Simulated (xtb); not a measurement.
# doublet C3H3F3O+ at 3 levels

We compute a comparison of 3 runs (GFN2-xTB, GFN0-xTB, GFN1-xTB) of doublet C3H3F3O+. 

Program for the calculation: xtb 6.7.1.

1 further run of the same task is left out (set aside as unsound or not needed).

**1. Starting point**

The species is C3H3F3O+ (10 atoms), meant as a doublet with charge +1. SMILES of the parent species: `FC(F)C1OC1F`. Geometry: relaxed at PBE0-D4/def2-TZVP. This is one conformer, not always the lowest. That shape belongs to the parent species and isn't relaxed for this state.

Bond lengths: F1–C2 1.356 Å, C2–F3 1.354 Å, C2–C4 1.499 Å, C4–O5 1.433 Å, C4–C6 1.453 Å, O5–C6 1.376 Å, C6–F7 1.349 Å, C2–H8 1.092 Å, C4–H9 1.088 Å, C6–H10 1.086 Å. Some angles: F1–C2–F3 107.5°, F1–C2–C4 108.5°, F3–C2–C4 109.6°, C2–C4–O5 115.5°, C2–C4–C6 120.3°, O5–C4–C6 56.9°, C4–O5–C6 62.3°, C4–C6–O5 60.8°, C4–C6–F7 119.5°, O5–C6–F7 115.5°.

**2. Energy and gradient at GFN2-xTB (run 1)**

struc.xyz reads:

```xyz
10

F     -0.14380    -1.86060     0.99320
C      0.50850    -1.10270     0.07800
F      1.83100    -1.36630     0.19910
C      0.25430     0.34140     0.38830
O      0.52650     1.25860    -0.67900
C     -0.78740     1.07010    -0.31610
F     -1.55280     0.42540    -1.22060
H      0.18450    -1.39040    -0.92460
H      0.58130     0.65610     1.37700
H     -1.31890     1.91730     0.10790
```

Started as:

```bash
$ xtb struc.xyz --grad -c 1 -u 1 --gfn 2 > out.txt
```

Output:

```text
* xtb version 6.7.1
[...]
          :  # basis functions                  31          :
[...]
          :  # electrons                        41          :
[...]
          :  Hamiltonian                  GFN2-xTB          :
[...]
          :  net charge                          1          :
          :  unpaired electrons                  1          :
[...]
   *** convergence criteria satisfied after 16 iterations ***
[...]
         ::                     SUMMARY                     ::
         :::::::::::::::::::::::::::::::::::::::::::::::::::::
         :: total energy             -25.579923233693 Eh    ::
         :: gradient norm              0.088151978075 Eh/a0 ::
         :: HOMO-LUMO gap              8.565074346651 eV    ::
         ::.................................................::
         :: SCC energy               -25.713413735480 Eh    ::
         :: -> isotropic ES            0.165797454240 Eh    ::
         :: -> anisotropic ES          0.009093327220 Eh    ::
         :: -> anisotropic XC         -0.015029815569 Eh    ::
         :: -> dispersion             -0.004147438523 Eh    ::
         :: repulsion energy           0.133490501786 Eh    ::
         :: add. restraining           0.000000000000 Eh    ::
         :: total charge               1.000000000000 e     ::
         :::::::::::::::::::::::::::::::::::::::::::::::::::::
[...]
        21        1.0756           -0.7235812             -19.6896 (HOMO)
        22                         -0.4088205             -11.1246 (LUMO)
[...]
     #   Z          covCN         q      C6AA      α(0)
     1   9 F        0.788    -0.064     9.918     3.720
     2   6 C        3.470     0.305    17.695     6.312
     3   9 F        0.787    -0.058     9.866     3.710
     4   6 C        3.734     0.100    19.010     6.223
     5   8 O        1.700    -0.093    15.741     5.357
     6   6 C        3.542     0.273    17.323     6.098
     7   9 F        0.784    -0.101    10.266     3.785
     8   1 H        0.924     0.226     0.977     1.546
     9   1 H        0.925     0.225     0.980     1.548
    10   1 H        0.925     0.187     1.166     1.689
[...]
molecular dipole:
                 x           y           z       tot (Debye)
 q only:       -0.184       0.415       0.397
   full:       -0.170       0.547       0.355       1.712
molecular quadrupole (traceless):
[...]
          | TOTAL ENERGY              -25.579923233693 Eh   |
          | GRADIENT NORM               0.088151978075 Eh/α |
          | HOMO-LUMO GAP               8.565074346651 eV   |
           -------------------------------------------------
[...]
```

Standard error:

```text
normal termination of xtb
```

Run time: 0.025 s. Hardware: 1 thread of Intel Xeon 6975P-C (Granite Rapids), shared host.

**3. Energy and gradient at GFN0-xTB (run 2)**

struc.tmol reads:

```
$coord
     -0.271742616721     -3.516024427479      1.876875986978  f
      0.960925734372     -2.083800997625      0.147398637721  c
      3.460088534190     -2.581932804076      0.376244471413  f
      0.480557353492      0.645152498947      0.733780654192  c
      0.994940804615      2.378409300454     -1.283124038621  o
     -1.487970350530      2.022195925962     -0.597342427994  c
     -2.934366726319      0.803889493416     -2.306599707718  f
      0.348654469993     -2.627475203680     -1.747240774829  h
      1.098497796245      1.239849310367      2.602152873610  h
     -2.492359785769      3.623171898745      0.203901448847  h
$end
```

Started as:

```bash
$ xtb struc.tmol --grad --gfn 0 --chrg 1 -u 1 -P 1 | tee xtb.out
```

Output:

```text
* xtb version 6.7.1
[...]
          :  # basis functions                  34          :
[...]
          :  # electrons                        41          :
[...]
 Zeroth order Hamiltonian       ...        0 min,  0.000 sec ( 12.187%)
[...]
         ::                     SUMMARY                     ::
         :::::::::::::::::::::::::::::::::::::::::::::::::::::
         :: total energy             -21.015525442427 Eh    ::
         :: gradient norm              0.056708328262 Eh/a0 ::
         :: HOMO-LUMO gap              7.194892488937 eV    ::
         ::.................................................::
         :: H0 energy                -22.465141339486 Eh    ::
         :: repulsion energy           0.148264513730 Eh    ::
         :: electrostat energy         1.365567218046 Eh    ::
         :: -> Gsolv                   0.000000000000 Eh    ::
         ::    -> Gsasa                0.000000000000 Eh    ::
         ::    -> Gshift               0.000000000000 Eh    ::
         :: dispersion energy         -0.002114585363 Eh    ::
         :: short-range corr.         -0.062101249354 Eh    ::
         :: add. restraining           0.000000000000 Eh    ::
         :: total charge               1.000000000000 e     ::
         :::::::::::::::::::::::::::::::::::::::::::::::::::::
[...]
        21        1.0063           -0.4111091             -11.1868 (HOMO)
        22                         -0.1467017              -3.9920 (LUMO)
[...]
     #   Z          covCN         q      C6AA      α(0)
     1   9 f        0.788    -0.157    10.854     3.795
     2   6 c        3.470     0.605    15.422     5.924
     3   9 f        0.787    -0.149    10.769     3.780
     4   6 c        3.734    -0.129    25.797     7.335
     5   8 o        1.700    -0.081    15.444     5.317
     6   6 c        3.542     0.451    16.714     6.039
     7   9 f        0.784    -0.156    10.843     3.793
     8   1 h        0.924     0.153     1.371     1.831
     9   1 h        0.925     0.277     0.779     1.381
    10   1 h        0.925     0.186     1.173     1.694
[...]
          | TOTAL ENERGY              -21.015525442427 Eh   |
          | GRADIENT NORM               0.056708328262 Eh/α |
          | HOMO-LUMO GAP               7.194892488937 eV   |
           -------------------------------------------------
[...]
```

Standard error:

```text
normal termination of xtb
```

Run time: 0.021 s. Hardware: 1 thread of Intel Xeon 6975P-C (Granite Rapids), shared host.

**4. Energy and forces at GFN1-xTB (run 3)**

.CHRG reads:

```
1
```

.UHF reads:

```
1
```

start.xyz reads:

```xyz
10

F     -0.143800    -1.860600     0.993200
C      0.508500    -1.102700     0.078000
F      1.831000    -1.366300     0.199100
C      0.254300     0.341400     0.388300
O      0.526500     1.258600    -0.679000
C     -0.787400     1.070100    -0.316100
F     -1.552800     0.425400    -1.220600
H      0.184500    -1.390400    -0.924600
H      0.581300     0.656100     1.377000
H     -1.318900     1.917300     0.107900
```

Started as:

```bash
$ xtb --grad --gfn 1 --parallel 1 -- start.xyz > run.log 2> xtb.err
```

Output:

```text
* xtb version 6.7.1
[...]
          :  # basis functions                  34          :
[...]
          :  # electrons                        41          :
[...]
          :  Hamiltonian                  GFN1-xTB          :
[...]
          :  net charge                          1          :
          :  unpaired electrons                  1          :
[...]
   *** convergence criteria satisfied after 22 iterations ***
[...]
         ::                     SUMMARY                     ::
         :::::::::::::::::::::::::::::::::::::::::::::::::::::
         :: total energy             -27.428104866340 Eh    ::
         :: gradient norm              0.104126612422 Eh/a0 ::
         :: HOMO-LUMO gap              8.907875932283 eV    ::
         ::.................................................::
         :: SCC energy               -27.552872733085 Eh    ::
         :: -> electrostatic           0.224900635654 Eh    ::
         :: repulsion energy           0.127402327076 Eh    ::
         :: dispersion energy         -0.002634460330 Eh    ::
         :: halogen bond corr.         0.000000000000 Eh    ::
         :: add. restraining           0.000000000000 Eh    ::
         :: total charge               1.000000000019 e     ::
         :::::::::::::::::::::::::::::::::::::::::::::::::::::
[...]
        21        1.1863           -0.7577364             -20.6191 (HOMO)
        22                         -0.4303780             -11.7112 (LUMO)
[...]
     #   Z sym  total        # sym  WBO       # sym  WBO       # sym  WBO
 ---------------------------------------------------------------------------
     1   9 F    1.186 --     2 C    0.983
     2   6 C    3.747 --     3 F    0.990     1 F    0.983     4 C    0.879
                             8 H    0.838
     3   9 F    1.186 --     2 C    0.990
     4   6 C    3.701 --     5 O    0.973     6 C    0.882     2 C    0.879
                             9 H    0.869
     5   8 O    2.147 --     4 C    0.973     6 C    0.949
     6   6 C    3.725 --     7 F    0.965     5 O    0.949    10 H    0.905
                             4 C    0.882
     7   9 F    1.097 --     6 C    0.965
     8   1 H    0.942 --     2 C    0.838
     9   1 H    0.940 --     4 C    0.869
    10   1 H    0.961 --     6 C    0.905
[...]
          | TOTAL ENERGY              -27.428104866340 Eh   |
          | GRADIENT NORM               0.104126612422 Eh/α |
          | HOMO-LUMO GAP               8.907875932283 eV   |
           -------------------------------------------------
[...]
```

Standard error:

```text
normal termination of xtb
```

Run time: 0.025 s. Hardware: 1 thread of Intel Xeon 6975P-C (Granite Rapids), shared host.

**5. Overview of the runs**

| run | level | energy (Eh) | HOMO energy (eV) | LUMO energy (eV) | dispersion energy (kJ/mol) | wall time |
| --- | --- | --- | --- | --- | --- | --- |
| 1 | GFN2-xTB | -25.579923 | -19.69 | -11.12 | -10.89 | 0.025 s |
| 2 | GFN0-xTB | -21.015525 | -11.19 | -3.99 | -5.55 | 0.021 s |
| 3 | GFN1-xTB | -27.428105 | -20.62 | -11.71 | -6.92 | 0.025 s |

**6. Results**

```
                          quantity         value
               run 3: total energy  -27.42810 Eh
run 3: HOMO energy (partly filled)     -20.62 eV
                run 3: LUMO energy     -11.71 eV
          run 3: dispersion energy  -6.92 kJ/mol
   run 3: largest force on an atom    2.905 eV/Å
```

In words: Force-field and semi-empirical energies have zeros of their own, so their totals don't compare. All runs together took 0.071 s, the longest 0.025 s.
